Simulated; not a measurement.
Debugging a single point in a Gaussian basis of CHF5Si, SMILES F[SiH](F)C(F)(F)F (unnamed code's Python interface).

`chf5si.xyz`
```text
8

F     1.24450   -0.60310    1.64220
Si    0.19330   -0.78120    0.38630
F     0.88820   -1.77980   -0.65730
C    -0.17200    0.81750   -0.41550
F     0.83700    1.46410   -0.91780
F    -0.86820    1.67380    0.44740
F    -1.07200    0.63440   -1.45420
H    -0.95870   -1.48280    0.91310
```

`chf5si.py`:
```python
# -*- coding: utf-8 -*-
from pathlib import Path
import warnings

import dft as az
import numpy as np
import pandas as pd

warnings.simplefilter("ignore", az.DeckWarning)

system = az.Crystal.molecule_from_extxyz("chf5si.xyz")

job = (
    system.calculation()
    .basis(gaussian="6-31G*")
    .functional("B3LYP")
    .forces()
    .orbitals()
)
result = job.run(threads=1, backend="cpu", runs_dir="out")
report = result.report

for key in ("converged", "energy_ev", "reference_energy_ev", "n_frozen", "n_occupied", "n_virtual"):
    print(f"{key:22s} {report[key]}")

field = report["mean_field"]
print("<S^2> =", round(abs(field["state"]["spin_squared"]), 4), " all-electron relativity setting:", field["relativity"])
print("passes:", field["passes"])
if "symmetry" in field:
    print("occupied orbitals by irrep:", field["symmetry"]["occupied"])

symbols = [site.symbol for site in system.cartesian_sites]
print("forces (eV/A)")
for symbol, f in zip(symbols, report["forces_ev_ang"]):
    print(f"  {symbol:2s} {f[0]:9.4f} {f[1]:9.4f} {f[2]:9.4f}")

charges = report["charge_distribution"]
table = pd.DataFrame({"atom": symbols, "mulliken": charges["mulliken_charges_e"], "lowdin": charges["lowdin_charges_e"]})
print(table.round(3).to_string())
print("dipole (e A):", np.round(charges["dipole_moment_e_ang"], 4) + 0.0)

lines = Path(report["orbitals_path"]).read_text().splitlines()
field_of = lambda key: [line.split("=")[1].strip() for line in lines if line.startswith(key)]
orbitals = [(27.211386 * float(e), s, float(n)) for e, s, n in zip(field_of("Ene="), field_of("Spin="), field_of("Occup="))]
homo = max(e for e, _, n in orbitals if n > 0.5)
lumo = min(e for e, _, n in orbitals if n < 0.5)
print(f"HOMO {homo:.3f} eV, LUMO {lumo:.3f} eV, gap {lumo - homo:.3f} eV")
```

`python chf5si.py` gives:
```text
converged              True
Traceback (most recent call last):
  File "chf5si.py", line 24, in <module>
    print(f"{key:22s} {report[key]}")
                       ~~~~~~^^^^^
KeyError: 'energy_ev'
```

Why does it end like this?

The fault: the report has no such key (the free energy stands under free_energy_ev). The change:

```diff
--- before
+++ after
@@ -22,3 +22,3 @@
 
-for key in ("converged", "energy_ev", "reference_energy_ev", "n_frozen", "n_occupied", "n_virtual"):
+for key in ("converged", "free_energy_ev", "reference_energy_ev", "n_frozen", "n_occupied", "n_virtual"):
     print(f"{key:22s} {report[key]}")
```

After the fix:

```console
$ python chf5si.py
converged              True
free_energy_ev         -22517.746416558406
reference_energy_ev    -22517.746416558406
n_frozen               0
n_occupied             [33, 33]
n_virtual              [78, 78]
<S^2> = 0.0  all-electron relativity setting: none
passes: {'evaluations': 15, 'products': 12}
occupied orbitals by irrep: [{'A': 33}, {'A': 33}]
forces (eV/A)
  F    -0.9573    0.2294   -1.3389
  Si    1.7865   -2.3485    2.1913
  F    -0.0032    0.4485   -0.1221
  C    -3.2041    2.0711   -0.6387
  F     1.5076    0.8059   -0.3362
  F     0.9749   -0.8505   -0.3188
  F     0.5275   -0.4531    0.4780
  H    -0.6320    0.0972    0.0854
  atom  mulliken  lowdin
0    F    -0.364  -0.126
1   Si     0.901   0.327
2    F    -0.351  -0.090
3    C     0.649  -0.176
4    F    -0.204   0.111
5    F    -0.284  -0.001
6    F    -0.279   0.012
7    H    -0.068  -0.057
dipole (e A): [-0.1348 -0.0769  0.0366]
HOMO -9.945 eV, LUMO -0.344 eV, gap 9.601 eV
```

Caveats:
- Total energies depend on the basis set; only differences at equal settings carry meaning.
- The geometry is a force-field or estimated start, not a minimum of this method, and the basis set is short of its limit.
- The Löwdin charges here are taken after orthogonalising the functions within each atom; they differ from plain Löwdin charges, and their signs can be unphysical.
- b3lyp holds the VWN-RPA fit, as in Gaussian; the form of ORCA and Turbomole is b3lyp5.
- Levels such as HOMO and LUMO are orbital energies: with these approximate functionals they aren't the ionisation energy and electron affinity, and their gap isn't the fundamental gap.
- The whole script took 4.8 s on 1 thread of Arm Neoverse V2, with other jobs on the host, peak memory 0.34 GiB.
